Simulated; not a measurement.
# GaP (P6_3mc): equation of state with a fit, by script

Wanted for GaP (P6_3mc): an equation of state with a fit.

Program: an electronic-structure code, driven from Python. Level of theory: DFT LDA, plane waves, PAW. These are calculated values, not measurements.

### 1 The structure

It takes space group P6_3mc (No. 186, hexagonal). The conventional cell has a = 3.842 Å, b = 3.842 Å, c = 6.333 Å, α = 90.00°, β = 90.00°, γ = 120.00°. Ga (site symmetry 3m) has 4 P at 2.36 to 2.37 Å as nearest neighbours. Around P (site symmetry 3m) lie 4 Ga at 2.36 to 2.37 Å.

No structure file is read: the coordinates are typed or built in the script.

### 2 The script

run_eos.py

```python
'''Equation of state of GaP.'''

import warnings

import dft as az
import numpy as np

vectors0 = np.array([
    [3.841719, 0.0, 0.0],
    [-1.920859, 3.327026, 0.0],
    [0.0, 0.0, 6.332933],
])
sites = [
    ('Ga', [2 / 3, 1 / 3, 0.500054]),
    ('Ga', [1 / 3, 2 / 3, 5.4e-05]),
    ('P', [2 / 3, 1 / 3, 0.873946]),
    ('P', [1 / 3, 2 / 3, 0.373946]),
]


def build(cell):
    crystal = az.Crystal(lattice=az.Lattice.of(cell))
    for symbol, position in sites:
        crystal = crystal.atom(symbol, position)
    return crystal


def main() -> None:
    warnings.simplefilter('ignore', az.DeckWarning)

    # uniform scaling of the cell
    volumes, energies = [], []
    for scale in np.linspace(0.9, 1.1, 9):
        cell = vectors0 * scale ** (1 / 3)
        base = build(cell).calculation()
        base = base.functional(az.Functional.LDA)
        base = base.pseudopotentials('paw')
        base = base.basis(320)
        base = base.occupations('gaussian', width=0.15)
        base = base.scf(tolerance=1e-09, extra_bands=6).kpoints(6, 6, 3)
        rep = base.run().report
        volumes.append(abs(np.linalg.det(cell)) / len(sites))
        energies.append(rep['free_energy_ev'] / len(sites))
        print(f'V = {volumes[-1]:8.4f} A^3/atom  F = {energies[-1]:.5f} eV/atom')

    # third-order Birch-Murnaghan: a cubic in V^(-2/3)
    x = np.array(volumes) ** (-2 / 3)
    poly = np.polynomial.Polynomial.fit(x, energies, 3).convert()
    roots = poly.deriv().roots()
    x0 = min((r.real for r in roots if abs(r.imag) < 1e-9 and poly.deriv(2)(r.real) > 0), key=lambda r: abs(r - x.mean()))
    v0 = x0 ** -1.5
    b0 = 4 / 9 * poly.deriv(2)(x0) * v0 ** (-7 / 3) * 160.21766
    b1 = 4 + 2 / 3 * x0 * poly.deriv(3)(x0) / poly.deriv(2)(x0)
    print(f'V0 = {v0:.4f} A^3/atom, B0 = {b0:.1f} GPa, dB/dP = {b1:.2f}')


if __name__ == '__main__':
    main()
```

### 3 What the engine is handed

The engine receives this input (first run):

```yaml
crystal:
  lattice:
    - [3.709138913137755, 0.0, 0.0]
    - [-1.8545689738241853, 3.21220828530693, 0.0]
    - [0.0, 0.0, 6.114379584918684]
  atoms:
    - { symbol: Ga, position: [0.6666666666666666, 0.3333333333333333, 0.500054] }
    - { symbol: Ga, position: [0.3333333333333333, 0.6666666666666666, 5.4e-05] }
    - { symbol: P, position: [0.6666666666666666, 0.3333333333333333, 0.873946] }
    - { symbol: P, position: [0.3333333333333333, 0.6666666666666666, 0.373946] }
basis:
  ecutwfc: 320.0
kpoints:
  mp_grid:
    grid: [6, 6, 3]
hamiltonian:
  xc: lda
  pseudopotentials:
    kind: paw
scf:
  n_extra_bands: 6
  convergence:
    dr2_threshold: 1.0e-09
  occupations:
    method: gaussian
    width: 0.15
```

### 4 Launch

Launch:

```
> python run_eos.py
```

Standard output:

```text
V =  18.2125 A^3/atom  F = -2216.80440 eV/atom
V =  18.7184 A^3/atom  F = -2216.82342 eV/atom
V =  19.2243 A^3/atom  F = -2216.83272 eV/atom
V =  19.7302 A^3/atom  F = -2216.83462 eV/atom
V =  20.2361 A^3/atom  F = -2216.82951 eV/atom
V =  20.7420 A^3/atom  F = -2216.81720 eV/atom
V =  21.2479 A^3/atom  F = -2216.80067 eV/atom
V =  21.7538 A^3/atom  F = -2216.77948 eV/atom
V =  22.2597 A^3/atom  F = -2216.75352 eV/atom
V0 = 19.5838 A^3/atom, B0 = 89.3 GPa, dB/dP = 4.31
```

Run time: 14 s. Hardware: 1 thread of Arm Neoverse V2, shared host; peak memory 0.36 GiB.

### 5 What changed from run to run

The engine's inputs for some of the other runs:

Run 2, against run 1:

```diff
@@ -3,3 +3,3 @@
-    - [3.709138913137755, 0.0, 0.0]
-    - [-1.8545689738241853, 3.21220828530693, 0.0]
-    - [0.0, 0.0, 6.114379584918684]
+    - [3.743169611409685, 0.0, 0.0]
+    - [-1.8715843185310526, 3.2416797323203284, 0.0]
+    - [0.0, 0.0, 6.170477944038481]
```

Run 6, against run 1:

```diff
@@ -3,3 +3,3 @@
-    - [3.709138913137755, 0.0, 0.0]
-    - [-1.8545689738241853, 3.21220828530693, 0.0]
-    - [0.0, 0.0, 6.114379584918684]
+    - [3.8734701836746104, 0.0, 0.0]
+    - [-1.9367345877048865, 3.3545233296110943, 0.0]
+    - [0.0, 0.0, 6.385273662834007]
```

Run 9, against run 1:

```diff
@@ -3,3 +3,3 @@
-    - [3.709138913137755, 0.0, 0.0]
-    - [-1.8545689738241853, 3.21220828530693, 0.0]
-    - [0.0, 0.0, 6.114379584918684]
+    - [3.9657301328709194, 0.0, 0.0]
+    - [-1.982864550295402, 3.4344227834063354, 0.0]
+    - [0.0, 0.0, 6.5373608084174375]
```

Lines on the test bed's own set-up are left out of the output.

### 6 The runs side by side

From the records of these 9 runs:

```csv
run,volume (Å³/atom),energy from run 4 (meV/atom),SCF cycles,CPU time (s)
1,18.212,30.22,9,1.3
2,18.718,11.20,9,1.4
3,19.224,1.90,9,1.4
4,19.730,0.00,9,1.4
5,20.236,5.11,9,1.5
6,20.742,17.42,9,1.5
7,21.248,33.95,9,1.4
8,21.754,55.14,9,1.4
9,22.260,81.10,9,1.6
```

### 7 Results

| quantity | value |
| --- | --- |
| runs compared | 9 |
| range of energy | 81.10 meV/atom |
| lowest point, volume (Å³/atom) | 19.730 |

Runs 1, 2, 3, 4, 5, 6, 7, 8 and more: each has a cutoff under the recommended one, so what rests on them isn't a property of the system. A third-order Birch-Murnaghan fit through the 9 points has its minimum at 19.58 Å³ an atom, 3.2 % below the typed cell, with a bulk modulus of 89 GPa. From that minimum the energy rises by 30.5 meV an atom on the compressed side and 81.3 meV on the expanded side. Notes:
- The cutoff lies under the one recommended for these potentials.
- Shape and fractional positions are held along the curve, so the bulk modulus is an upper value where they are free to relax, by a factor of two or more in layered or hydrogen-bonded cells.
- Under the recommended cutoff a pressure can be off by several GPa, even in sign.
- This cell is a computed structure, which may not be the phase found in nature.
